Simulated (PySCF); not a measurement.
# PmF₂+: ligand-field states, part 2 of 2

PySCF 2.14.0. Atoms count from 0.

## (6) Ligand-field states: state-averaged CASSCF (bond angle at 135°)

Job settings and geometry (Å):

```
{"job": {"kind": "lf", "basis": {"metal": "x2c-TZVPall", "ligand": "x2c-SVPall"}, "nevpt": false, "reuse": true}, "charge": 1, "metal": "Pm", "open_shell": "f4"}
Pm     0.000000     0.000000     0.000000
F      0.776847     0.000000     1.875475
F      0.776847     0.000000    -1.875475
```

Method: state-averaged CASSCF of the metal f shell, state-interaction spin-orbit coupling.

The program printed:

```text
basis functions 132, electrons 78, active (4e, 7o)
start from the orbitals of the previous structure
stage 1: DIIS on the effective Fock matrix, level shift 0.30
cycle   1  E = -10214.0717940414  dE = -1.021e+04  max|g| = 4.041e+01
cycle   2  E = -10215.2361658339  dE = -1.164e+00  max|g| = 4.000e-01
cycle   3  E = -10215.2613363146  dE = -2.517e-02  max|g| = 3.257e-01
cycle   4  E = -10215.2922472873  dE = -3.091e-02  max|g| = 1.791e-01
cycle   5  E = -10215.2902502073  dE =  1.997e-03  max|g| = 2.187e-01
cycle   6  E = -10215.3101034151  dE = -1.985e-02  max|g| = 1.462e-01
cycle   7  E = -10215.3139857810  dE = -3.882e-03  max|g| = 1.114e-01
cycle   8  E = -10215.3177079423  dE = -3.722e-03  max|g| = 9.849e-02
cycle   9  E = -10215.3171641611  dE =  5.438e-04  max|g| = 1.124e-01
cycle  10  E = -10215.3163881645  dE =  7.760e-04  max|g| = 1.201e-01
cycle  11  E = -10215.3152303399  dE =  1.158e-03  max|g| = 1.297e-01
cycle  12  E = -10215.3074644912  dE =  7.766e-03  max|g| = 1.991e-01
cycle  13  E = -10215.2840598504  dE =  2.340e-02  max|g| = 3.152e-01
cycle  14  E = -10215.2036932406  dE =  8.037e-02  max|g| = 5.723e-01
cycle  15  E = -10214.9398039817  dE =  2.639e-01  max|g| = 1.089e+00
stage 2: quasi-Newton rotations from the point of smallest gradient
cycle  17  E = -10215.3243064253  dE = -6.598e-03  max|g| = 1.931e-02
cycle  18  E = -10215.3248498758  dE = -5.435e-04  max|g| = 1.192e-02
cycle  19  E = -10215.3249587454  dE = -1.089e-04  max|g| = 1.071e-03
cycle  20  E = -10215.3249607197  dE = -1.974e-06  max|g| = 2.318e-04
cycle  21  E = -10215.3249608789  dE = -1.593e-07  max|g| = 1.333e-04
cycle  22  E = -10215.3249608919  dE = -1.301e-08  max|g| = 4.140e-05
cycle  23  E = -10215.3249608944  dE = -2.456e-09  max|g| = 8.650e-06
converged average energy = -10215.3249608944

 mult deg   label        CASSCF/cm-1   NEVPT2/cm-1
   5   1   5B1                 0.0
   5   1   5A1                23.2
   5   1   5B2               130.1
   5   1   5A1               138.5
   5   1   5A2               146.3
   5   1   5B1               307.4
   5   1   5A2               338.9
   5   1   5A1               347.9
   5   1   5B2               357.6
   5   1   5B1               507.9
   5   1   5A2               507.9
   5   2   5I               1406.8
   5   1   5B1             14271.7
   5   1   5A2             14271.8
   5   1   5A1             14677.0
   5   1   5B2             14699.3
   5   1   5A1             15110.4
   5   1   5B1             15334.6
   5   1   5A2             15724.2
   5   1   5B2             16033.5
   3   2   3K              17656.6
   3   1   3B2             17816.6
   3   1   3A1             17816.6
   3   1   3B1             17900.7
   3   1   3A2             17900.8
   3   1   3B2             17989.2
   3   1   3A1             17990.4
   3   1   3B1             18085.6
   3   1   3A2             18085.9
   3   1   3B2             18142.9
   3   2   3K              18157.1
   3   1   3A1             18161.8
   3   1   3B1             18176.5
   3   1   3B2             22419.9
   3   1   3B1             22425.5
   3   1   3A2             22436.8
   3   1   3A1             22446.2
   3   1   3B2             22452.6
   3   1   3A2             22496.9
   3   1   3B1             22499.0
   3   2   3H              22922.5
   5   1   5A1             23305.6
   5   1   5B2             23352.1
   5   1   5B1             23372.3
   5   1   5A1             23390.7
   3   2   3L              23690.1
   5   1   5A2             23788.2
   3   2   3H              24033.8
   3   1   3A1             24103.3
   3   1   3B1             24125.0
   5   1   5A1             24186.6
   5   1   5B2             24190.5
   3   1   3A2             24253.2
   3   1   3A1             24320.1
   3   1   3B2             24335.9
   5   1   5B1             24368.6
   5   1   5A2             24384.5
   3   1   3B1             24472.4
   3   1   3A2             24472.6
   3   1   3B1             24658.8

spin-orbit levels / cm-1
      0.00  x1  5A1 0.26 5B1 0.24 5A2 0.20
     16.82  x1  5B1 0.32 5A1 0.30 5B2 0.11
     85.55  x1  5A2 0.34 5A1 0.26 5B2 0.10
    138.63  x1  5B1 0.20 5A1 0.17 5A1 0.16
    148.36  x1  5A2 0.20 5B2 0.20 5B2 0.17
    293.43  x1  5A1 0.19 5B1 0.19 5B1 0.19
    295.85  x1  5B2 0.21 5A2 0.18 5B1 0.18
    832.61  x1  5I 0.34 5B1 0.19 5A2 0.16
    833.16  x1  5I 0.34 5A2 0.19 5B1 0.16
   1565.03  x1  5B1 0.23 5A2 0.21 5B1 0.13
   1591.48  x1  5B2 0.23 5A2 0.22 5A1 0.21
   1613.86  x1  5A1 0.34 5A2 0.27 5B1 0.23
   1630.35  x1  5A1 0.22 5A1 0.21 5B1 0.12
   1632.31  x1  5B2 0.24 5B1 0.22 5A1 0.15
   1762.43  x1  5B1 0.20 5A2 0.20 5B1 0.19
   1763.80  x1  5B1 0.19 5A2 0.18 5A2 0.18
   2118.27  x1  5I 0.45 5B2 0.14 5B2 0.13
   2118.48  x1  5I 0.45 5B1 0.15 5A1 0.14
   2286.02  x2  5I 0.32 5A2 0.21 5B1 0.21
   3257.25  x1  5A2 0.42 5B1 0.31 5A2 0.10
   3272.48  x1  5A1 0.43 5B2 0.28 5A1 0.07
   3296.70  x1  5A1 0.39 5B1 0.15 5B2 0.15
   3307.88  x1  5B1 0.40 5B1 0.27 5A2 0.23
   3310.75  x1  5A1 0.46 5A1 0.20 5B2 0.16
   3378.37  x1  5A1 0.24 5B2 0.18 5A2 0.18
   3381.06  x1  5B2 0.22 5A1 0.16 5A2 0.15
   3572.39  x1  5A2 0.22 5I 0.15 5B1 0.12
   3572.53  x1  5B1 0.22 5I 0.15 5A2 0.12
   3841.23  x1  5I 0.45 5B2 0.13 5B2 0.11
   3841.26  x1  5I 0.45 5A1 0.13 5A1 0.09
```

Wall time 10 s (1 thread of Intel Xeon Platinum 8488C, shared host); peak memory 0.41 GiB.

Warnings kept with the result: spin Hamiltonian not valid, low-lying orbital states.

From this job:

| quantity | value |
| --- | --- |
| spin-orbit constant ζ | 1061 cm⁻¹ |

Powder susceptibility:

| T (K) | χT (cm³ K/mol) | μ(eff) |
| --- | --- | --- |
| 2 | 0.073 | 0.76 |
| 20 | 0.456 | 1.91 |
| 100 | 0.777 | 2.49 |
| 300 | 0.925 | 2.72 |

## (7) Ligand-field states: state-averaged CASSCF (bond angle at 120°)

Job settings and geometry (Å):

```
{"job": {"kind": "lf", "basis": {"metal": "x2c-TZVPall", "ligand": "x2c-SVPall"}, "nevpt": false, "reuse": true}, "charge": 1, "metal": "Pm", "open_shell": "f4"}
Pm     0.000000     0.000000     0.000000
F      1.015000     0.000000     1.758032
F      1.015000     0.000000    -1.758032
```

With the program's defaults for keys left out, this is: state-averaged CASSCF of the metal f shell, state-interaction spin-orbit coupling.

The program printed:

```text
basis functions 132, electrons 78, active (4e, 7o)
start from the orbitals of the previous structure
stage 1: DIIS on the effective Fock matrix, level shift 0.30
cycle   1  E = -10214.0543241446  dE = -1.021e+04  max|g| = 4.201e+01
cycle   2  E = -10215.2405857350  dE = -1.186e+00  max|g| = 3.582e-01
cycle   3  E = -10215.2697416881  dE = -2.916e-02  max|g| = 3.102e-01
cycle   4  E = -10215.2893691333  dE = -1.963e-02  max|g| = 2.114e-01
cycle   5  E = -10215.2974240854  dE = -8.055e-03  max|g| = 2.050e-01
cycle   6  E = -10215.3165882905  dE = -1.916e-02  max|g| = 1.257e-01
cycle   7  E = -10215.3195562024  dE = -2.968e-03  max|g| = 9.516e-02
cycle   8  E = -10215.3241890572  dE = -4.633e-03  max|g| = 6.479e-02
cycle   9  E = -10215.3227381574  dE =  1.451e-03  max|g| = 8.868e-02
cycle  10  E = -10215.3197605189  dE =  2.978e-03  max|g| = 1.144e-01
cycle  11  E = -10215.3080905365  dE =  1.167e-02  max|g| = 1.912e-01
cycle  12  E = -10215.2744676224  dE =  3.362e-02  max|g| = 3.411e-01
cycle  13  E = -10215.1748337435  dE =  9.963e-02  max|g| = 6.071e-01
cycle  14  E = -10214.9150792708  dE =  2.598e-01  max|g| = 1.002e+00
cycle  15  E = -10214.3907182580  dE =  5.244e-01  max|g| = 1.576e+00
stage 2: quasi-Newton rotations from the point of smallest gradient
cycle  17  E = -10215.3275530064  dE = -3.364e-03  max|g| = 1.249e-02
cycle  18  E = -10215.3278395260  dE = -2.865e-04  max|g| = 8.905e-03
cycle  19  E = -10215.3279026855  dE = -6.316e-05  max|g| = 8.985e-04
cycle  20  E = -10215.3279039437  dE = -1.258e-06  max|g| = 2.440e-04
cycle  21  E = -10215.3279040768  dE = -1.331e-07  max|g| = 1.021e-04
cycle  22  E = -10215.3279040902  dE = -1.339e-08  max|g| = 2.894e-05
cycle  23  E = -10215.3279040918  dE = -1.621e-09  max|g| = 6.770e-06
converged average energy = -10215.3279040918

 mult deg   label        CASSCF/cm-1   NEVPT2/cm-1
   5   1   5A1                 0.0
   5   1   5B1                29.8
   5   1   5B2                65.9
   5   1   5A2                99.1
   5   1   5B1               164.1
   5   1   5A1               173.8
   5   1   5A1               250.2
   5   1   5B2               273.0
   5   1   5A2               297.7
   5   1   5B1               661.0
   5   1   5A2               661.8
   5   1   5B2              1050.3
   5   1   5A1              1050.3
   5   1   5B1             14463.4
   5   1   5A2             14464.6
   5   1   5A1             14785.7
   5   1   5B2             14838.8
   5   1   5A1             15084.2
   5   1   5B1             15152.0
   5   1   5B2             15584.9
   5   1   5A2             15700.3
   3   2   3K              17640.4
   3   1   3B2             17830.4
   3   1   3A1             17830.4
   3   1   3B1             17870.9
   3   1   3A2             17872.1
   3   1   3B2             17901.2
   3   1   3A1             17906.4
   3   1   3B1             17988.0
   3   1   3A2             17997.7
   3   1   3B2             18053.9
   3   1   3A1             18081.0
   3   1   3A2             18101.4
   3   1   3B1             18108.3
   3   1   3B2             18110.1
   3   1   3A2             22428.5
   3   1   3B2             22437.3
   3   1   3B2             22441.0
   3   1   3B1             22441.2
   3   1   3A1             22450.3
   3   1   3A2             22567.0
   3   1   3B1             22572.4
   3   1   3A1             23028.3
   3   1   3B2             23033.8
   5   1   5A1             23250.3
   5   1   5B1             23269.6
   5   1   5B2             23313.0
   5   1   5A1             23541.9
   3   2   3H              23717.5
   5   1   5A2             23721.0
   5   1   5A1             23920.3
   5   1   5B2             23923.8
   5   1   5B1             23981.6
   3   2   3L              24016.7
   5   1   5A2             24108.5
   3   1   3B1             24167.1
   3   1   3A1             24259.5
   3   1   3A1             24308.4
   3   1   3A2             24330.1
   3   1   3B2             24363.9

spin-orbit levels / cm-1
      0.00  x1  5B1 0.29 5A1 0.23 5B1 0.11
     34.00  x1  5A1 0.21 5A2 0.18 5B1 0.17
     48.99  x1  5B1 0.23 5A1 0.20 5A1 0.11
     77.76  x1  5B2 0.19 5B2 0.19 5A2 0.15
     78.30  x1  5A2 0.23 5A1 0.17 5A2 0.16
    304.74  x1  5B1 0.20 5A1 0.17 5B1 0.16
    309.79  x1  5B2 0.20 5A2 0.16 5B1 0.15
    666.56  x1  5B2 0.21 5A1 0.20 5B1 0.14
    667.49  x1  5A1 0.21 5B2 0.20 5A2 0.14
   1539.64  x1  5B1 0.27 5A2 0.26 5A1 0.20
   1554.47  x1  5A1 0.20 5B1 0.19 5B2 0.16
   1585.04  x1  5B1 0.26 5A2 0.24 5A1 0.18
   1641.48  x1  5A1 0.29 5A2 0.19 5A1 0.15
   1645.12  x1  5A1 0.26 5B2 0.19 5B2 0.13
   1775.66  x1  5B1 0.21 5A2 0.18 5A2 0.17
   1777.18  x1  5A2 0.22 5B1 0.20 5B1 0.16
   1923.69  x1  5B2 0.20 5A2 0.19 5A1 0.18
   1924.73  x1  5A1 0.20 5B2 0.18 5B1 0.14
   2149.99  x1  5A2 0.34 5A1 0.27 5B2 0.12
   2150.02  x1  5B1 0.34 5B2 0.27 5A1 0.12
   3230.95  x1  5B1 0.35 5A2 0.31 5A2 0.18
   3242.13  x1  5A1 0.25 5B2 0.21 5A1 0.21
   3270.40  x1  5B1 0.33 5B1 0.33 5A2 0.21
   3290.14  x1  5B1 0.20 5A1 0.19 5B2 0.15
   3297.57  x1  5A1 0.39 5A1 0.14 5A2 0.14
   3397.52  x1  5A1 0.24 5A2 0.14 5A2 0.14
   3397.97  x1  5A2 0.25 5B2 0.24 5B1 0.13
   3526.63  x1  5A2 0.21 5B1 0.12 5B2 0.10
   3527.48  x1  5B1 0.22 5A2 0.12 5B1 0.11
   3633.00  x1  5A1 0.29 5B2 0.14 5A2 0.11
```

It took 10 s on 1 thread of Intel Xeon Platinum 8488C, shared host; peak memory 0.41 GiB.

Warnings kept with the result: spin Hamiltonian not valid, low-lying orbital states.

From this job:

| quantity | value |
| --- | --- |
| spin-orbit constant ζ | 1061 cm⁻¹ |

Powder susceptibility:

| T (K) | χT (cm³ K/mol) | μ(eff) |
| --- | --- | --- |
| 2 | 0.046 | 0.60 |
| 20 | 0.427 | 1.85 |
| 100 | 0.789 | 2.51 |
| 300 | 0.926 | 2.72 |

## (8) Ligand field across the series

From the CASSCF states (cm⁻¹; the spread is that of the fitted one-electron ligand-field levels):

| step | setting | ground state | next state | orbital spread | ζ | μ(eff), 300 K |
| --- | --- | --- | --- | --- | --- | --- |
| 3 | bond angle at 170 | 5A1 | 5B1 at 238 | 5667 | 1063 | 2.53 |
| 4 | bond angle at 160 | 5A1 | 5B1 at 176 | 5217 | 1063 | 2.60 |
| 5 | bond angle at 150 | 5A1 | 5B1 at 89 | 4577 | 1062 | 2.67 |
| 6 | bond angle at 135 | 5B1 | 5A1 at 23 | 3485 | 1061 | 2.72 |
| 7 | bond angle at 120 | 5A1 | 5B1 at 30 | 2647 | 1061 | 2.72 |

## (9) Outcome

The summary covers parts 1 to 2.

| quantity | value |
| --- | --- |
| spin-orbit constant ζ (step 3, state-averaged CASSCF (bond angle at 170°)) | 1063 cm⁻¹ |
| ground multiplicity, μ(eff) at 300 K (step 3, 2 donors at 2.03 Å) | 5, 2.53 μB |
| ground multiplicity, μ(eff) at 300 K (step 4, 2 donors at 2.03 Å) | 5, 2.60 μB |
| ground multiplicity, μ(eff) at 300 K (step 5, 2 donors at 2.03 Å) | 5, 2.67 μB |
| ground multiplicity, μ(eff) at 300 K (step 6, 2 donors at 2.03 Å) | 5, 2.72 μB |
| ground multiplicity, μ(eff) at 300 K (step 7, 2 donors at 2.03 Å) | 5, 2.72 μB |
| runs | 1 failed, 0 ended on unsound input |

In words: In step 3, χT goes from 0.01 at 2 K to 0.80 cm³ K/mol at 300 K, as higher levels fill or mix in. The spread of the ligand-field levels runs from 2647 cm⁻¹ (bond angle at 120) to 5667 cm⁻¹ (bond angle at 170); μ(eff) at 300 K: 2.53 to 2.72 μB.
